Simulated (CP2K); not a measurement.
# AM1 run of CH2BBrFN (SMILES C=NB(F)Br)

Aim: the energy difference between two shapes of CH2BBrFN at AM1, from 2 runs. 

The results are computed with CP2K 2026.2.

1 further run of the same task is left out (set aside as unsound or not needed).

### Step 1. The system as given

CH2BBrFN has 7 atoms, charge 0, and is taken as a singlet. SMILES: `C=NB(F)Br`. The coordinates come from a GFN2-xTB relaxation. This is one conformer, not always the lowest.

Bond lengths: C1–N2 1.239 Å, N2–B3 1.352 Å, B3–F4 1.326 Å, B3–Br5 1.895 Å, C1–H6 1.088 Å, C1–H7 1.087 Å. Angles: C1–N2–B3 175.1°, N2–B3–F4 121.5°, N2–B3–Br5 119.8°, F4–B3–Br5 118.7°, N2–C1–H6 121.3°, N2–C1–H7 121.3°, H6–C1–H7 117.4°.

### Step 2. Energy and forces at AM1

Input file molecule.pdb:

```
HETATM    1 C    MOL A   1       0.011  -0.338   1.315  1.00  0.00           C
HETATM    2 N    MOL A   1       0.099  -0.112   0.100  1.00  0.00           N
HETATM    3 B    MOL A   1       0.105   0.205  -1.214  1.00  0.00           B
HETATM    4 F    MOL A   1       0.945  -0.372  -2.063  1.00  0.00           F
HETATM    5 Br   MOL A   1      -1.108   1.502  -1.874  1.00  0.00          BR
HETATM    6 H    MOL A   1       0.598   0.225   2.038  1.00  0.00           H
HETATM    7 H    MOL A   1      -0.651  -1.110   1.700  1.00  0.00           H
END
```

Input file molecule.inp:

```
&GLOBAL
  PROJECT_NAME molecule
  RUN_TYPE ENERGY_FORCE
  PRINT_LEVEL MEDIUM
&END GLOBAL

&FORCE_EVAL
  METHOD Quickstep
  &DFT
    &QS
      METHOD AM1
      EPS_DEFAULT 1.0E-10
      &SE
        &COULOMB
          CUTOFF [angstrom] 50
          RC_RANGE [angstrom] 0
        &END COULOMB
        &EXCHANGE
          CUTOFF [angstrom] 50
          RC_RANGE [angstrom] 0
        &END EXCHANGE
      &END SE
    &END QS
    &POISSON
      PERIODIC NONE
      POISSON_SOLVER ANALYTIC
    &END POISSON
    &SCF
      SCF_GUESS ATOMIC
      EPS_SCF 1.0E-07
      MAX_SCF 150
      ADDED_MOS 2
      &DIAGONALIZATION
        ALGORITHM STANDARD
      &END DIAGONALIZATION
      &MIXING
        METHOD DIRECT_P_MIXING
        ALPHA 0.4
      &END MIXING
    &END SCF
    &PRINT
      &MOMENTS
        PERIODIC F
        REFERENCE COM
        MAX_MOMENT 1
      &END MOMENTS
      &MO ON
        ENERGIES T
        OCCUPATION_NUMBERS T
        NDIGITS 6
        &EACH
          QS_SCF 0
        &END EACH
        ADD_LAST NUMERIC
      &END MO
      &HIRSHFELD OFF
      &END HIRSHFELD
    &END PRINT
  &END DFT
  &SUBSYS
    &CELL
      ABC 10.1 10.6 12.1
      PERIODIC NONE
    &END CELL
    &TOPOLOGY
      COORD_FILE_NAME molecule.pdb
      COORD_FILE_FORMAT PDB
      CONN_FILE_FORMAT OFF
      &CENTER_COORDINATES
      &END CENTER_COORDINATES
    &END TOPOLOGY
  &END SUBSYS
  &PRINT
    &FORCES ON
    &END FORCES
  &END PRINT
&END FORCE_EVAL
```

On the command line:

```bash
$ OMP_NUM_THREADS=1 cp2k.psmp -i molecule.inp -o molecule.out
```

Standard output:

```text
CP2K| version string:                                       CP2K version 2026.2
[...]
 GLOBAL| Method name                                                        CP2K
[...]
 GLOBAL| Run type                                                   ENERGY_FORCE
[...]
                             - Atoms:                                          7
[...]
                             - Spherical basis functions:                     22
[...]
 Number of electrons:                                                         28
[...]
     1 P_Mix/Diag. 0.40E+00    0.0     0.58575249       -40.8573699379 -4.09E+01
[...]
    21 DIIS/Diag.  0.46E-07    0.0     0.00000007       -46.7770279848  6.39E-14
  *** SCF run converged in    21 steps ***
  Core-core repulsion energy [eV]:                           1783.23912760285202
  Core Hamiltonian energy [eV]:                             -2087.99190919595094
  Two-electron integral energy [eV]:                        -1936.22976514186689
  Electronic energy [eV]:                                   -3056.10679176688473
  Total energy [eV]:                                        -1272.86766416403225
  Atomic reference energy [eV]:                              1269.03100773602569
  Heat of formation [kcal/mol]:                               -88.47540608250014
[...]
 SE_DIPOLE| Moment [Debye]         -0.05422025       0.78915968      -2.92170410
 SE_DIPOLE| Derivative [a.u.]       0.00000000       0.00000000       0.00000000
 ENERGY| Total FORCE_EVAL ( QS ) energy [hartree]            -46.777027984828102
 FORCES| Atomic forces [hartree/bohr]
 FORCES|   Atom     x               y               z               |f|
 FORCES|      1  8.59992621E-04  2.72350585E-04 -2.07032947E-03   2.25832377E-03
 FORCES|      2  1.13578507E-04  6.30598258E-03 -2.45746930E-02   2.53711224E-02
 FORCES|      3  1.30532815E-02 -1.29069955E-02  1.79197929E-03   1.84442371E-02
 FORCES|      4  2.82716111E-03 -4.09704062E-03  6.22229738E-03   7.96841053E-03
 FORCES|      5 -1.53135345E-02  1.49051618E-02 -2.18266631E-03   2.14809735E-02
 FORCES|      6  7.93798230E-03  7.06599340E-03  1.26048409E-02   1.64870204E-02
 FORCES|      7 -9.47846154E-03 -1.15454523E-02  8.20857116E-03   1.70446280E-02
 FORCES| Sum    -9.71445147E-16 -1.94289029E-16 -4.16333634E-17
 FORCES| Total atomic force                                       9.91557984E-16
[...]
```

Wall time 1.9 s (1 thread of Intel Xeon Platinum 8488C (Sapphire Rapids), shared host); peak memory 0.19 GiB.

### Step 3. The distorted shape

Input file molecule.pdb:

```
HETATM    1 C    MOL A   1      -0.045  -0.296   1.297  1.00  0.00           C
HETATM    2 N    MOL A   1       0.168  -0.045   0.026  1.00  0.00           N
HETATM    3 B    MOL A   1      -0.003   0.102  -1.226  1.00  0.00           B
HETATM    4 F    MOL A   1       0.925  -0.344  -2.093  1.00  0.00           F
HETATM    5 Br   MOL A   1      -1.162   1.509  -1.755  1.00  0.00          BR
HETATM    6 H    MOL A   1       0.602   0.204   2.074  1.00  0.00           H
HETATM    7 H    MOL A   1      -0.748  -1.144   1.722  1.00  0.00           H
END
```

Input file run.inp:

```
&global
    project_name run
    run_type ENERGY_FORCE
    print_level MEDIUM
&end global

&force_eval
    method Quickstep
    &dft
        charge 0
        multiplicity 1
        &qs
            method AM1
            eps_default 1.0E-10
            &se
                &coulomb
                    cutoff [angstrom] 50
                    rc_range [angstrom] 0
                &end coulomb
                &exchange
                    cutoff [angstrom] 50
                    rc_range [angstrom] 0
                &end exchange
            &end se
        &end qs
        &poisson
            periodic NONE
            poisson_solver ANALYTIC
        &end poisson
        &scf
            scf_guess ATOMIC
            eps_scf 1.0E-07
            max_scf 150
            added_mos 2
            &diagonalization
                algorithm STANDARD
            &end diagonalization
            &mixing
                method DIRECT_P_MIXING
                alpha 0.4
            &end mixing
        &end scf
        &print
            &moments
                periodic F
                reference COM
                max_moment 1
            &end moments
            &mo ON
                energies T
                occupation_numbers T
                ndigits 6
                &each
                    qs_scf 0
                &end each
                add_last NUMERIC
            &end mo
            &hirshfeld OFF
            &end hirshfeld
        &end print
    &end dft
    &subsys
        &cell
            abc [angstrom] 10.1 10.7 12.2
            periodic NONE
        &end cell
        &topology
            coord_file_name molecule.pdb
            coord_file_format PDB
            conn_file_format OFF
            &center_coordinates
            &end center_coordinates
        &end topology
    &end subsys
    &print
        &forces ON
        &end forces
    &end print
&end force_eval
```

On the command line:

```bash
$ OMP_NUM_THREADS=1 cp2k.psmp -i run.inp -o run.out
```

Standard output:

```text
CP2K| version string:                                       CP2K version 2026.2
[...]
 GLOBAL| Method name                                                        CP2K
[...]
 GLOBAL| Run type                                                   ENERGY_FORCE
[...]
                             - Atoms:                                          7
[...]
                             - Spherical basis functions:                     22
[...]
 Number of electrons:                                                         28
[...]
     1 P_Mix/Diag. 0.40E+00    0.0     0.58722887       -40.9377636047 -4.09E+01
[...]
    24 DIIS/Diag.  0.60E-07    0.0     0.00000003       -46.7548905044 -3.55E-14
  *** SCF run converged in    24 steps ***
  Core-core repulsion energy [eV]:                           1784.14991100041448
  Core Hamiltonian energy [eV]:                             -2087.30862535658434
  Two-electron integral energy [eV]:                        -1938.21311665923372
  Electronic energy [eV]:                                   -3056.41518368620154
  Total energy [eV]:                                        -1272.26527268578707
  Atomic reference energy [eV]:                              1269.03100773602569
  Heat of formation [kcal/mol]:                               -74.58392748427524
[...]
 SE_DIPOLE| Moment [Debye]          0.34301216       1.49563346      -3.75193589
 SE_DIPOLE| Derivative [a.u.]       0.00000000       0.00000000       0.00000000
 ENERGY| Total FORCE_EVAL ( QS ) energy [hartree]            -46.754890504374281
 FORCES| Atomic forces [hartree/bohr]
 FORCES|   Atom     x               y               z               |f|
 FORCES|      1  1.14877232E-02 -1.17928500E-02 -7.07373762E-02   7.26279250E-02
 FORCES|      2 -1.35434258E-02 -3.97041689E-02  1.99477130E-01   2.03840553E-01
 FORCES|      3  3.97485595E-02  1.21033458E-02 -9.48616370E-02   1.03562392E-01
 FORCES|      4 -2.25325402E-02 -5.57379090E-03  1.05466748E-02   2.54953890E-02
 FORCES|      5 -2.49310662E-02  1.59218515E-02 -1.22085216E-02   3.20017408E-02
 FORCES|      6 -1.07302273E-02 -1.99224807E-03 -1.12897412E-02   1.57023911E-02
 FORCES|      7  2.05009770E-02  3.10378606E-02 -2.09265289E-02   4.26797195E-02
 FORCES| Sum    -2.13717932E-15  1.52655666E-16 -1.63757896E-15
 FORCES| Total atomic force                                       2.69675807E-15
[...]
```

It took 1.6 s on 1 thread of Intel Xeon Platinum 8488C (Sapphire Rapids), shared host; peak memory 0.18 GiB.

### Step 4. What came out

At AM1:

| quantity | value |
| --- | --- |
| first shape: total energy | -46.77703 Eh |
| first shape: dipole moment | 3.03 D |
| first shape: HOMO energy | -10.27 eV |
| first shape: LUMO energy | -0.03 eV |
| first shape: HOMO–LUMO gap | 10.23 eV |
| first shape: heat of formation at this unrelaxed shape | -88.5 kcal/mol |
| first shape: largest force on an atom | 1.305 eV/Å |
| distorted shape: total energy | -46.75489 Eh |
| distorted shape: dipole moment | 4.05 D |
| distorted shape: HOMO energy | -10.55 eV |
| distorted shape: LUMO energy | -0.39 eV |
| distorted shape: HOMO–LUMO gap | 10.17 eV |
| distorted shape: heat of formation at this unrelaxed shape | -74.6 kcal/mol |
| distorted shape: largest force on an atom | 10.482 eV/Å |
| energy change with the atoms displaced | 0.602 eV |

With the atoms displaced the energy rises by 0.60 eV (13.9 kcal/mol). The first shape isn't relaxed at this level, so the change isn't measured from a minimum. The largest force (first shape) is 1.30 eV/Å: the shape isn't a stationary point for this species at this level.
